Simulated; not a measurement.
# S2F2 (Thio-thionyl fluoride) at revPBE/STO-3G

Aim: the electronic atomisation energy of S2F2 (Thio-thionyl fluoride) at revPBE/STO-3G, from 3 runs. 

The results are computed with an electronic-structure code.

55 further runs of the same task are left out: 15 that didn't finish, 40 set aside as unsound or not needed.

**1. The structure to begin with**

The species is S2F2 (4 atoms), meant as a singlet with charge 0. SMILES: `FS(F)=S`. The shape is that of a PBE0-D4/def2-TZVP optimisation.

Bond lengths: F1–S2 1.606 Å, S2–F3 1.606 Å, S2–S4 1.859 Å. Angles: F1–S2–F3 92.0°, F1–S2–S4 107.9°, F3–S2–S4 107.9°.

**2. The energy at revPBE/STO-3G**

Input file run.yaml:

```yaml
crystal:
  periodic: [false, false, false]
  atoms:
    - {symbol: F, position_ang: [0.734930, 0.336790, 1.199050]}
    - {symbol: S, position_ang: [-0.480890, -0.090070, 0.240730]}
    - {symbol: F, position_ang: [0.313460, -1.382440, -0.286190]}
    - {symbol: S, position_ang: [-0.567510, 1.135710, -1.153590]}
basis:
  gaussian:
    orbitals: STO-3G
hamiltonian:
  xc: {name: revPBE}
accuracy: high
```

Run with:

```console
$ dft run run.yaml --threads 1 --pin off --max-ram 3480MiB --events-out events.jsonl --progress --plain --runs-dir runs
```

The program printed:

```text
Warning: RAYON_NUM_THREADS=1 ignored (pool sized by the plan → 1); use --threads N
Functional definition: revPBE
  name "revPBE"
  parameter kappa = 1.245
  parameter beta = 0.06672455060314922
  exchange = pbe_x(kappa = kappa, mu = beta*pi^2/3)
  correlation = pbe_c(beta = beta)
536 factors; integrals over basis functions are off by at most 2.7e-8 eV
mean field evaluation 1: about -26769.9089 eV, gradient 3.6e1 eV
mean field evaluation 2: about -26700.2694 eV, gradient 1.3e2 eV
mean field evaluation 4: about -26775.4372 eV, gradient 5.9e0 eV
mean field evaluation 8: about -26775.5688 eV, gradient 2.5e-1 eV
mean field evaluation 16: about -26775.5690 eV, gradient 6.5e-6 eV
mean field -26775.56902970 eV, -983.9840127089 hartree, gradient 5.6e-8 eV, S^2 0.000000; 0 other end points of the search recorded, 0 dependent functions left out
reference -26775.56903112 eV, -983.9840127610 hartree; 25, 25 occupied and 3, 3 virtual orbitals, 536 factors
Total energy: -26775.56903112 eV, -983.9840127610 hartree
```

It took 1.6 s on 1 thread of Arm Neoverse V1, shared host; peak memory 0.1 GiB.

**3. The F atom at the same level**

Input file job.yaml:

```yaml
crystal:
  periodic: [false, false, false]
  atoms:
    - {symbol: F, position_ang: [0.000000, 0.000000, 0.000000]}
basis:
  gaussian:
    orbitals: STO-3G
magnetization:
  spin_polarized: true
  initial_magnetization: 1
hamiltonian:
  xc: {name: revPBE}
accuracy: high
```

Run with:

```console
$ dft run job.yaml --threads 1 --pin off --max-ram 3480MiB --events-out events.jsonl --progress --plain --runs-dir runs
```

The program printed:

```text
Warning: RAYON_NUM_THREADS=1 ignored (pool sized by the plan → 1); use --threads N
[... 6 set-up lines as earlier in the session ...]
15 factors; integrals over basis functions are off by at most 1.2e-9 eV
mean field evaluation 1: about -2673.3452 eV, gradient 6.4e-12 eV
mean field evaluation 2: about -2673.3458 eV, gradient 5.3e-11 eV
mean field evaluation 4: about -2673.3458 eV, gradient 0.0e0 eV
mean field evaluation 8: about -2673.3458 eV, gradient 2.8e-2 eV
mean field evaluation 16: about -2673.3458 eV, gradient 3.1e-12 eV
mean field -2673.34579578 eV, -98.2436459360 hartree, gradient 2.5e-24 eV, S^2 0.750000; 5 other end points of the search recorded, 0 dependent functions left out
reference -2673.34579615 eV, -98.2436459498 hartree; 5, 4 occupied and 0, 1 virtual orbitals, 15 factors
Total energy: -2673.34579615 eV, -98.2436459498 hartree
```

Wall time 0.42 s (1 thread of Arm Neoverse V1, shared host).

**4. The S atom at the same level**

Input file in.yaml:

```yaml
crystal:
  periodic: [false, false, false]
  atoms:
    - symbol: S
      position_ang: [0.000000, 0.000000, 0.000000]
basis:
  gaussian:
    orbitals: STO-3G
magnetization:
  spin_polarized: true
  initial_magnetization: 2
hamiltonian:
  xc: {name: revPBE}
accuracy: high
```

Run the same way, it converges to -393.59399 Eh (log not shown).

**5. What came out**

At revPBE/STO-3G:

| quantity | value |
| --- | --- |
| molecule: total energy | -983.98401 Eh |
| F atom: total energy | -98.24365 Eh |
| F atom: ⟨S²⟩ | 0.750 |
| S atom: total energy | -393.59399 Eh |
| S atom: ⟨S²⟩ | 2.000 |
| electronic atomisation energy | 8.401 eV |

**Reading.** Taking the molecule apart into free atoms costs 8.40 eV (811 kJ/mol), before zero-point energy and without spin-orbit coupling. In a minimal basis such a difference can be off by several eV, whatever the method.
